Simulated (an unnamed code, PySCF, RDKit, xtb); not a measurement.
**Solving CH2ClFGaTe+, step by step**

Given the formula CH2ClFGaTe+ (charge +1) and nothing else, which arrangement of the atoms is the most stable in the gas at 298.15 K, and what are its properties?

Plan: many cheap relaxations first (GFN2-xTB), then density-functional screening, relaxation at PBE0-D3(BJ)/def2-SVP, vibrations and a final energy. The numbers are computed, not measured.

6 further runs of the same task are left out: 6 set aside as unsound or not needed.

### Step 1. Candidates

A program enumerates the bonding patterns with one Lewis structure each (two rings at most, one unusual centre or charged pair), with their diastereomers. O–O, O–halogen and N–halogen bonds and N–N–N chains are not drawn. That gives 45 candidates.

c017 F[C@H](Cl)[Te][GaH+]; c056 F[C@@H]1[GaH][Te+]1Cl; c080 F/[C]([GaH2])=[Te+]\Cl; c083 F[C@@H]1[TeH+][Ga]1[Cl]; c097 [F][Ga+][Te]CCl; c125 [F][Ga]([Cl])[CH]=[TeH+]; c128 [CH2+][Ga]([F])[Te]Cl; c154 F[Te][Ga+][CH2]Cl; c157 F/C(Cl)=[Te+]/[GaH2]; c196 F[C@H](Cl)[Ga+][TeH]; c229 F/[Te+]=[C](\Cl)[GaH2]; c238 F/C(Cl)=[Te+]\[GaH2]; c260 F/C=[Te+]/[GaH][Cl]; c268 F/[Te+]=[CH]/[GaH][Cl]; c273 [F][GaH][C](Cl)=[TeH+]; c275 [F][Ga+][CH2][Te]Cl; c303 F[C@H]([GaH+])[Te]Cl; c330 C=[Te+][Ga]([F])[Cl]; c345 F[Te+]1[GaH][C@@H]1Cl; c398 [F][GaH]/[Te+]=C/Cl; c403 F/C=[Te+]\[GaH][Cl]; c407 F/[Te+]=[CH]\[GaH][Cl]; c446 [CH2+][Ga]([Cl])[Te]F; c451 [F][Ga+][C@H](Cl)[TeH]; c461 F[Te][GaH][CH+]Cl; c481 [F][Ga]1[CH2][Te+]1Cl; c499 F[Te][CH2][Ga+][Cl]; c505 F[C@]1(Cl)[GaH][TeH+]1; c516 [F][GaH]/[CH]=[Te+]/Cl; c532 F[C@](Cl)([GaH+])[TeH]; c603 [F][Ga]1[TeH+][C@@H]1Cl; c659 F[C@H]([TeH])[Ga+][Cl]; c730 F[CH+][GaH][Te]Cl; c731 [F][Ga]([TeH])[CH+]Cl; c744 F[CH2][Ga+][Te]Cl; c759 FC[Te][Ga+][Cl]; c783 F/[C]([GaH2])=[Te+]/Cl; c856 F[C+](Cl)[GaH][TeH]; c867 [F][GaH]/[CH]=[Te+]\Cl; c896 F/[Te+]=[C](/Cl)[GaH2]; and 5 more.

Candidates are built by distance geometry, with a force field where one applies, in up to four conformers (letters a to d). 6 starts with atoms placed at random are added, to find patterns that the rules miss.

### Step 2. Search with GFN2-xTB

All 56 starts are relaxed the same way. One of them, c532a (enumerated, embedded by distance geometry and UFF), in full:

Input file start.xyz:

```xyz
7
c532a
C     -1.980252     0.837615    -1.820470
Cl    -1.618596    -0.405524    -0.640535
F     -2.907913     0.363850    -2.715300
Ga    -2.513730     2.296099    -1.009563
Te    -0.152979     1.320889    -2.931032
H     -2.633006     2.865262    -0.834241
H     -1.071777     2.482484    -3.832882
```

On the command line:

```console
xtb start.xyz --gfn 2 --opt --chrg 1
```

Standard output (excerpt; [...] marks lines left out):

```text
* xtb version 6.7.1
[...]
          :  # basis functions                  40          :
[...]
          :  # electrons                        28          :
[...]
          :  Hamiltonian                  GFN2-xTB          :
[...]
          :  net charge                          1          :
          :  unpaired electrons                  0          :
[...]
   *** convergence criteria satisfied after 21 iterations ***
[...]
   *** GEOMETRY OPTIMIZATION CONVERGED AFTER 35 ITERATIONS ***
[...]
   *** convergence criteria satisfied after 3 iterations ***
[...]
         ::                     SUMMARY                     ::
         :::::::::::::::::::::::::::::::::::::::::::::::::::::
         :: total energy             -16.234137642709 Eh    ::
         :: gradient norm              0.000316821759 Eh/a0 ::
         :: HOMO-LUMO gap              1.152457532181 eV    ::
         ::.................................................::
         :: SCC energy               -16.263158612717 Eh    ::
         :: -> isotropic ES            0.113999329371 Eh    ::
         :: -> anisotropic ES         -0.001190346731 Eh    ::
         :: -> anisotropic XC         -0.004952313740 Eh    ::
         :: -> dispersion             -0.005831800124 Eh    ::
         :: repulsion energy           0.029020970009 Eh    ::
         :: add. restraining           0.000000000000 Eh    ::
         :: total charge               1.000000000000 e     ::
         :::::::::::::::::::::::::::::::::::::::::::::::::::::
[...]
        14        2.0000           -0.5759567             -15.6726 (HOMO)
        15                         -0.5336047             -14.5201 (LUMO)
[...]
          | TOTAL ENERGY              -16.234137642709 Eh   |
          | GRADIENT NORM               0.000316821759 Eh/α |
          | HOMO-LUMO GAP               1.152457532181 eV   |
           -------------------------------------------------
[...]
```

### Step 3. What the search left

45 of the 56 relaxations converged; 4 ended on a minimum already found. 41 distinct structures remain, the lowest 22 here:

```tsv
label	start	SMILES after	spin	energy (kcal/mol)	note
c303a	drawn	[F][CH2][Te][Cl][Ga] ‡	singlet	0.0	bonds changed
c481b	drawn	[CH2][Te][Cl].[F][Ga] ‡	singlet	2.9	loosely bound
c372	random	[CH2][Te][Cl].[F][Ga] ‡	singlet	4.5	loosely bound
c345a	drawn	[Ga][F][Te]1[CH2][Cl]1 ‡	singlet	5.0	bonds changed
c268a	drawn	[F][Te][CH2][Cl].[Ga] ‡	singlet	5.3	loosely bound
c056a	drawn	[F][CH2][Te][Cl][Ga] ‡	singlet	16.1	bonds changed
c759a	drawn	FC[Te][Ga+][Cl]	singlet	16.4	
c989a	drawn	[CH2][Te]([F])[Cl][Ga] ‡	singlet	17.0	bonds changed
c603a	drawn	[Cl][CH][TeH].[F][Ga] ‡	singlet	18.1	loosely bound
c083a	drawn	[F][CH]([Cl])[TeH].[Ga] ‡	singlet	22.9	loosely bound
c505a	drawn	[F][CH]([Cl])[TeH].[Ga] ‡	singlet	23.5	loosely bound
c499a	drawn	F[Te][CH2][Ga+][Cl]	singlet	31.2	
c403a	drawn	[ClH][Ga].[F][CH][Te] ‡	singlet	40.5	loosely bound
c080a	drawn	[F][CH][TeH][Cl].[Ga] ‡	singlet	40.9	loosely bound
c451a	drawn	[Cl][CH][TeH].[F][Ga] ‡	singlet	46.4	fell apart
c744a	drawn	[F][CH2][Ga]1[Cl][Te]1 ‡	singlet	46.4	bonds changed
c856a	drawn	[F][C]([TeH2])[Cl][Ga] ‡	singlet	49.0	bonds changed
c398a	drawn	[Cl][CH][Te].[FH].[Ga] ‡	singlet	50.2	fell apart
c659a	drawn	F[C@H]([TeH])[Ga+][Cl]	singlet	51.2	
c260a	drawn	[ClH][Ga].[F][CH][Te] ‡	singlet	51.5	loosely bound
c125b	drawn	[F][Ga]([Cl])[CH]=[TeH+]	singlet	53.8	
c607	random	[F][CH][Cl][TeH].[Ga] ‡	singlet	54.9	loosely bound
```

‡ marks the bonded skeleton alone, with all bonds drawn single: no Lewis structure was assigned that passes a check against the bond lengths.

### Step 4. Screening with a density functional

A choice of the minima (the low ones first, few conformers of a pattern, up to a cap) and the lowest that fell apart get a single point at r2SCAN-D4/def2-SVP on the tight-binding geometry, and one at HF/STO-3G for comparison. The lowest singlets are also tried as triplets at the same geometry (label ending in t). The first, c303a:

Input file input.yaml:

```yaml
crystal:
  periodic: [false, false, false]
  atoms:
    - symbol: C
      position_ang: [-0.463764, -0.295983, 2.356450]
    - symbol: Cl
      position_ang: [-0.356236, 2.657420, 1.154823]
    - symbol: F
      position_ang: [0.158477, -0.243202, 1.106305]
    - symbol: Ga
      position_ang: [0.470631, 1.238103, -0.946066]
    - symbol: Te
      position_ang: [-0.276156, 1.681015, 3.296489]
    - symbol: H
      position_ang: [0.057818, -1.038685, 2.956731]
    - symbol: H
      position_ang: [-1.505474, -0.560096, 2.182458]
basis:
  gaussian:
    orbitals: def2-SVP
total_charge: 1
hamiltonian:
  xc: {name: r2SCAN}
  dispersion: d4
scf:
  lower_state_search: "off"
```

On the command line:

```console
dft run input.yaml --threads 2 --pin off --max-ram 4350MiB --events-out events.jsonl --progress --plain --runs-dir runs
```

Standard output (excerpt; [...] marks lines left out):

```text
Warning: RAYON_NUM_THREADS=2 ignored (pool sized by the plan → 2); use --threads N
Functional definition: r2SCAN
  name "r2SCAN"
[...]
1292 factors; their error is unknown
[...]
mean field -75960.16423696 eV, -2791.4845480597 hartree, gradient 4.5e-6 eV, S^2 0.000000; 0 other end points of the search recorded, 0 dependent functions left out
reference -75960.16424861 eV, -2791.4845484879 hartree; 44, 44 occupied and 70, 70 virtual orbitals, 1292 factors
Total energy: -75960.21851790 eV, -2791.4865428473 hartree
Checks for a lower state left out: stability, starts, cluster_reference, orbital_swaps, neighbouring_geometries, increment
```

Wall time 3.9 s (2 threads of Arm Neoverse V1, shared host).

Relative energies in kcal/mol, each column from its lowest structure that stays in one piece:

```tsv
label	SMILES	spin	GFN2-xTB	HF/STO-3G	r2SCAN-D4/def2-SVP
c759a	FC[Te][Ga+][Cl]	singlet	16.4	0.0	0.0
c303a	[F][CH2][Te][Cl][Ga] ‡	singlet	0.0	62.4	17.4
c372	[CH2][Te][Cl].[F][Ga] ‡	singlet	4.5	157.6	19.6
c056a	[F][CH2][Te][Cl][Ga] ‡	singlet	16.1	72.9	20.3
c268a	[F][Te][CH2][Cl].[Ga] ‡	singlet	5.3	99.1	24.2
c481b	[CH2][Te][Cl].[F][Ga] ‡	singlet	2.9	165.8	26.5
c345a	[Ga][F][Te]1[CH2][Cl]1 ‡	singlet	5.0	133.4	26.7
c989a	[CH2][Te]([F])[Cl][Ga] ‡	singlet	17.0	144.9	31.1
c083a	[F][CH]([Cl])[TeH].[Ga] ‡	singlet	22.9	94.0	36.2
c505a	[F][CH]([Cl])[TeH].[Ga] ‡	singlet	23.5	94.4	37.7
c603a	[Cl][CH][TeH].[F][Ga] ‡	singlet	18.1	188.2	39.0
c759at	FC[Te][Ga+][Cl]	triplet	–	–	42.4
c303at	[F][CH2][Te][Cl][Ga] ‡	triplet	–	–	47.8
c451a	[Cl][CH][TeH].[F][Ga] ‡	singlet	46.4	143.8	51.0
c372t	[CH2][Te][Cl].[F][Ga] ‡	triplet	–	–	57.1
```

‡ marks the bonded skeleton alone, with all bonds drawn single: no Lewis structure was assigned that passes a check against the bond lengths.

### Step 5. Patterns that tight binding lost

Some ordinary bonding patterns rearranged or fell apart under GFN2-xTB. Their starts are relaxed at r2SCAN-D4/def2-SVP instead (label ending in r). The first, c056ar:

Input file input.yaml:

```yaml
crystal:
  periodic: [false, false, false]
  atoms:
    - symbol: C
      position_ang: [-1.868323, 0.431209, -2.327259]
    - symbol: Cl
      position_ang: [-1.195407, 2.787974, -0.210698]
    - symbol: F
      position_ang: [-3.143191, 0.907884, -2.453202]
    - symbol: Ga
      position_ang: [-0.842388, -0.844431, -1.880231]
    - symbol: Te
      position_ang: [-0.494970, 2.126732, -2.381182]
    - symbol: H
      position_ang: [-1.649558, -0.301998, -3.145744]
    - symbol: H
      position_ang: [-1.476444, -0.613255, -0.320855]
basis:
  gaussian:
    orbitals: def2-SVP
scf:
  lower_state_search: off
hamiltonian:
  xc: r2scan
  dispersion: d4
total_charge: 1
relax:
  f_tol: 0.01
```

On the command line:

```console
dft run input.yaml --threads 2 --pin off --max-ram 4350MiB --events-out events.jsonl --progress --plain --runs-dir runs
```

Standard output (excerpt; [...] marks lines left out):

```text
Warning: RAYON_NUM_THREADS=2 ignored (pool sized by the plan → 2); use --threads N
[...]
[... 2 set-up lines as earlier in the session ...]
[...]
1292 factors; their error is unknown
[...]
mean field -75954.05934620 eV, -2791.2601974622 hartree, gradient 3.4e-6 eV, S^2 0.000000; 0 other end points of the search recorded, 0 dependent functions left out
[...]
reference -75954.05935592 eV, -2791.2601978196 hartree; 44, 44 occupied and 70, 70 virtual orbitals, 1292 factors
[...]
Atom 3 at    -1.366312    -0.123764    -0.941383 Å, force    -0.001612    -0.005556     0.004840 eV/Å
Atom 4 at    -0.362518     2.024052    -2.623790 Å, force     0.000097     0.002476    -0.003607 eV/Å
Atom 5 at    -1.826487    -0.122174    -3.550330 Å, force     0.000027    -0.000069     0.001477 eV/Å
Atom 6 at    -0.795679    -1.119312     0.069366 Å, force    -0.000555     0.001049    -0.000681 eV/Å
Dipole moment:     0.149178    -0.597791    -0.036228 e Å
Checks for a lower state left out: stability, starts, cluster_reference, orbital_swaps, neighbouring_geometries, increment
```

Run time: 78 s. Hardware: 2 threads of Arm Neoverse V1, shared host.

Energies at r2SCAN-D4/def2-SVP after that relaxation, from the lowest structure of the screen (which was not relaxed at this level):

```tsv
label	SMILES	spin	energy (kcal/mol)
c056ar	[F][CH]1[GaH][Cl][Te]1 ‡	singlet	42.1
c080ar	[ClH].[F][C]([Ga])[TeH] ‡	singlet	67.9
c083ar	[F][CH]([Cl])[TeH].[Ga] ‡	singlet	34.3
c229ar	[F][TeH][C]([ClH])[Ga] ‡	singlet	129.2
c260ar	[ClH].[F][CH][Te][Ga] ‡	singlet	37.3
```

‡ marks the bonded skeleton alone, with all bonds drawn single: no Lewis structure was assigned that passes a check against the bond lengths.

### Step 6. Refinement at PBE0-D3(BJ)/def2-SVP

3 candidates are relaxed at PBE0-D3(BJ)/def2-SVP (chosen among the lowest in one piece). The first, c759a:

Input file input.yaml:

```yaml
crystal:
  periodic: [false, false, false]
  atoms:
    - symbol: C
      position_ang: [1.361081, 2.165816, 0.874168]
    - symbol: Cl
      position_ang: [-0.755594, -2.407612, 0.899471]
    - symbol: F
      position_ang: [1.616814, 0.862956, 1.309755]
    - symbol: Ga
      position_ang: [-0.387491, -0.393581, 0.621645]
    - symbol: Te
      position_ang: [-0.648308, 2.081601, -0.073136]
    - symbol: H
      position_ang: [1.364348, 2.819246, 1.748055]
    - symbol: H
      position_ang: [2.132421, 2.435559, 0.151213]
basis:
  gaussian: {orbitals: def2-SVP}
scf: {lower_state_search: "off"}
hamiltonian: {xc: {name: PBE0}, dispersion: d3bj}
relax: {f_tol: 0.003}
magnetization: {spin_polarized: false, initial_magnetization: 0}
total_charge: 1
```

On the command line:

```console
dft run input.yaml --threads 2 --pin off --max-ram 4350MiB --events-out events.jsonl --progress --plain --runs-dir runs
```

Standard output (excerpt; [...] marks lines left out):

```text
Warning: RAYON_NUM_THREADS=2 ignored (pool sized by the plan → 2); use --threads N
[...]
Functional definition: PBE0
  name "PBE0"
[...]
1291 factors; integrals over basis functions are off by at most 2.6e-4 eV
[...]
mean field -75946.34887750 eV, -2790.9768429638 hartree, gradient 3.6e-6 eV, S^2 0.000000; 0 other end points of the search recorded, 0 dependent functions left out
[...]
Atom 3 at    -0.402325    -0.173707     0.562502 Å, force    -0.000255     0.000052     0.000606 eV/Å
Atom 4 at    -0.665602     2.183692    -0.108145 Å, force    -0.000113    -0.000276    -0.000465 eV/Å
Atom 5 at     1.336231     2.673868     1.781267 Å, force     0.000004    -0.000049     0.000197 eV/Å
Atom 6 at     2.114252     2.299195     0.167947 Å, force     0.000096     0.000330     0.000233 eV/Å
Dipole moment:     0.231351     0.326296     0.035876 e Å
Checks for a lower state left out: stability, starts, cluster_reference, orbital_swaps, neighbouring_geometries, increment
```

Run time: 42 s. Hardware: 2 threads of Arm Neoverse V1, shared host.

Energy change by step (eV): 0.0000, -0.0209, -0.1671, -0.1674, -0.2050, -0.2136, -0.2141, -0.2152, -0.2153, -0.2153.

After the run. Bond lengths: C1–F3 1.422 Å, Cl2–Ga4 2.071 Å, C1–Te5 2.198 Å, Ga4–Te5 2.465 Å, C1–H6 1.097 Å, C1–H7 1.097 Å. Angles: F3–C1–Te5 104.6°, Cl2–Ga4–Te5 172.2°, C1–Te5–Ga4 74.6°, F3–C1–H6 107.6°, F3–C1–H7 107.6°, Te5–C1–H6 111.7°, Te5–C1–H7 111.7°, H6–C1–H7 113.1°.

### Step 7. The relaxed candidates

```tsv
label	spin	r2SCAN-D4/def2-SVP (kcal/mol)	PBE0-D3(BJ)/def2-SVP, relaxed (kcal/mol)	time	note
c759a	singlet	0.0	0.0	42 s	rearranged to [Cl][Ga]1[F][CH2][Te]1 ‡
c303a	singlet	17.4	12.4	85 s	rearranged to [F][CH2][Te][Cl].[Ga] ‡
c372	singlet	19.6	22.1	45 s	rearranged to [CH2][Te]([Cl])[F][Ga] ‡
```

‡ marks the bonded skeleton alone, with all bonds drawn single: no Lewis structure was assigned that passes a check against the bond lengths.

c759a: Bond lengths: C1–F3 1.422 Å, Cl2–Ga4 2.071 Å, C1–Te5 2.198 Å, Ga4–Te5 2.465 Å, C1–H6 1.097 Å, C1–H7 1.097 Å. Angles: F3–C1–Te5 104.6°, Cl2–Ga4–Te5 172.2°, C1–Te5–Ga4 74.6°, F3–C1–H6 107.6°, F3–C1–H7 107.6°, Te5–C1–H6 111.7°, Te5–C1–H7 111.7°, H6–C1–H7 113.1°.

c303a: Bond lengths: C1–F3 1.372 Å, C1–Te5 2.165 Å, Cl2–Te5 2.402 Å, C1–H6 1.101 Å, C1–H7 1.099 Å. Angles: F3–C1–Te5 109.5°, C1–Te5–Cl2 89.7°, F3–C1–H6 110.0°, F3–C1–H7 109.6°, Te5–C1–H6 107.6°, Te5–C1–H7 108.6°, H6–C1–H7 111.5°.

c372: Bond lengths: F3–Ga4 1.918 Å, C1–Te5 1.944 Å, Cl2–Te5 2.347 Å, C1–H6 1.094 Å, C1–H7 1.096 Å. Angles: C1–Te5–Cl2 95.4°, Te5–C1–H6 118.7°, Te5–C1–H7 120.5°, H6–C1–H7 120.8°.

### Step 8. Harmonic analysis of the finalists

The lowest few in one piece go on as finalists. Harmonic vibrations at PBE0-D3(BJ)/def2-SVP test each finalist and give the zero-point energy and the thermal terms. The first, c759a:

Input file input.yaml:

```yaml
crystal:
  periodic: [false, false, false]
  atoms:
    - {symbol: C, position_ang: [1.301233, 2.069550, 0.866970]}
    - {symbol: Cl, position_ang: [-0.435415, -2.194584, 1.012608]}
    - {symbol: F, position_ang: [1.434898, 0.705970, 1.248022]}
    - {symbol: Ga, position_ang: [-0.402325, -0.173707, 0.562502]}
    - {symbol: Te, position_ang: [-0.665602, 2.183692, -0.108145]}
    - {symbol: H, position_ang: [1.336231, 2.673868, 1.781267]}
    - {symbol: H, position_ang: [2.114252, 2.299195, 0.167947]}
basis:
  gaussian: {orbitals: def2-SVP}
hamiltonian: {xc: {name: PBE0}, dispersion: d3bj}
scf: {lower_state_search: "off"}
phonons: {}
total_charge: 1
```

On the command line:

```console
dft run input.yaml --threads 2 --pin off --max-ram 4350MiB --events-out events.jsonl --progress --plain --runs-dir runs
```

Standard output (excerpt; [...] marks lines left out):

```text
Warning: RAYON_NUM_THREADS=2 ignored (pool sized by the plan → 2); use --threads N
[... 2 set-up lines as earlier in the session ...]
[...]
1293 factors; integrals over basis functions are off by at most 2.7e-4 eV
[...]
mean field -75946.56725441 eV, -2790.9848681673 hartree, gradient 3.2e-6 eV, S^2 0.000000; 0 other end points of the search recorded, 0 dependent functions left out
[...]
Atom 5 at     1.336231     2.673868     1.781267 Å, force     0.000005    -0.000048     0.000200 eV/Å
Atom 6 at     2.114252     2.299195     0.167947 Å, force     0.000093     0.000329     0.000238 eV/Å
Dipole moment:     0.231352     0.326298     0.035876 e Å
Vibrations: 82.91 92.05 120.03 181.46 223.91 329.96 511.18 576.60 813.98 933.23 1193.12 1266.32 1454.75 3144.71 3255.27 cm⁻¹, zero-point energy 0.879016 eV
Checks for a lower state left out: stability, starts, cluster_reference, orbital_swaps, neighbouring_geometries, increment
```

It took 2.3 min on 2 threads of Arm Neoverse V1, shared host.

### Step 9. Thermal terms of the finalists

At 298.15 K and 1 atm, ideal gas, rigid rotor and harmonic oscillator:

```tsv
label	SMILES	spin	point group	lowest mode (cm⁻¹)	zero-point (kcal/mol)	G − E (kcal/mol)
c759a	[Cl][Ga]1[F][CH2][Te]1 ‡	singlet	Cs	83	20.3	-1.5
c303a	[F][CH2][Te][Cl].[Ga] ‡	singlet	C1	65	19.8	-3.0
c372	[CH2][Te]([Cl])[F][Ga] ‡	singlet	Cs	40	17.6	-5.4
```

Chiral structures get −RT ln 2 for their mirror image.

‡ marks the bonded skeleton alone, with all bonds drawn single: no Lewis structure was assigned that passes a check against the bond lengths.

### Step 10. The final energy

Each finalist gets a single point at CCSD(T)/def2-SVP + MP2/def2-TZVPP - MP2/def2-SVP.

c759a, CCSD(T)/def2-SVP:

Input file input.yaml:

```yaml
crystal:
  periodic: [false, false, false]
  atoms:
    - symbol: C
      position_ang: [1.301233, 2.069550, 0.866970]
    - symbol: Cl
      position_ang: [-0.435415, -2.194584, 1.012608]
    - symbol: F
      position_ang: [1.434898, 0.705970, 1.248022]
    - symbol: Ga
      position_ang: [-0.402325, -0.173707, 0.562502]
    - symbol: Te
      position_ang: [-0.665602, 2.183692, -0.108145]
    - symbol: H
      position_ang: [1.336231, 2.673868, 1.781267]
    - symbol: H
      position_ang: [2.114252, 2.299195, 0.167947]
basis:
  gaussian: {orbitals: def2-SVP}
total_charge: 1
correlation: {method: ccsd_t, frozen_orbitals: {H: 0, Te: 4, Cl: 5, Ga: 9, F: 1, C: 1}}
```

On the command line:

```console
dft run input.yaml --threads 2 --pin off --max-ram 4350MiB --events-out events.jsonl --progress --plain --runs-dir runs
```

Standard output (excerpt; [...] marks lines left out):

```text
Warning: RAYON_NUM_THREADS=2 ignored (pool sized by the plan → 2); use --threads N
Functional definition: HF
  name "HF"
[...]
1190 factors; integrals over basis functions are off by at most 1.3e-3 eV
[...]
mean field -75852.35927730 eV, -2787.5227888648 hartree, gradient 1.3e-6 eV, S^2 0.000000; 0 other end points of the search recorded, 0 dependent functions left out
20 core orbitals not correlated: weight in the atoms' cores, before any rotation towards them, 1.000 or more for the frozen orbitals, at most 0.000 for the correlated occupied ones
reference -75852.35927730 eV, -2787.5227888648 hartree; 24, 24 occupied and 70, 70 virtual orbitals, 1190 factors
second order -20.72510747 eV of doubles, -0.00000000 eV of singles
cycle   1  -20.66697884 eV  change    5.8e-2 eV  update   1.2e-1
[...]
cycle   9  -21.38144766 eV  change   -3.8e-5 eV  update   3.9e-5
perturbative correction -0.66192669 eV, -0.0243253572 hartree
Total energy: -75874.40265165 eV, -2788.3328679308 hartree
```

Run time: 24 s. Hardware: 2 threads of Arm Neoverse V1, shared host.

### Step 11. c759a at MP2/def2-TZVPP

Input file input.yaml:

```yaml
crystal:
  periodic: [false, false, false]
  atoms:
    - {symbol: C, position_ang: [1.301233, 2.069550, 0.866970]}
    - {symbol: Cl, position_ang: [-0.435415, -2.194584, 1.012608]}
    - {symbol: F, position_ang: [1.434898, 0.705970, 1.248022]}
    - {symbol: Ga, position_ang: [-0.402325, -0.173707, 0.562502]}
    - {symbol: Te, position_ang: [-0.665602, 2.183692, -0.108145]}
    - {symbol: H, position_ang: [1.336231, 2.673868, 1.781267]}
    - {symbol: H, position_ang: [2.114252, 2.299195, 0.167947]}
basis:
  gaussian:
    orbitals: def2-TZVPP
total_charge: 1
correlation:
  method: mp2
  frozen_orbitals: {H: 0, Te: 4, Cl: 5, Ga: 9, F: 1, C: 1}
```

On the command line:

```console
dft run input.yaml --threads 2 --pin off --max-ram 4350MiB --events-out events.jsonl --progress --plain --runs-dir runs
```

Standard output (excerpt; [...] marks lines left out):

```text
Warning: RAYON_NUM_THREADS=2 ignored (pool sized by the plan → 2); use --threads N
[... 2 set-up lines as earlier in the session ...]
[...]
1603 factors; integrals over basis functions are off by at most 8.7e-4 eV
[...]
mean field -75868.39930330 eV, -2788.1122489483 hartree, gradient 1.4e-6 eV, S^2 0.000000; 0 other end points of the search recorded, 0 dependent functions left out
20 core orbitals not correlated: weight in the atoms' cores, before any rotation towards them, 1.000 or more for the frozen orbitals, at most 0.000 for the correlated occupied ones
reference -75868.39930330 eV, -2788.1122489483 hartree; 24, 24 occupied and 186, 186 virtual orbitals, 1603 factors
second order -34.30980207 eV of doubles, -0.00000000 eV of singles
Total energy: -75902.70910538 eV, -2789.3731109185 hartree
```

Run time: 9.9 s. Hardware: 2 threads of Arm Neoverse V1, shared host; peak memory 0.65 GiB.

(Continued in part 2 of 2.)
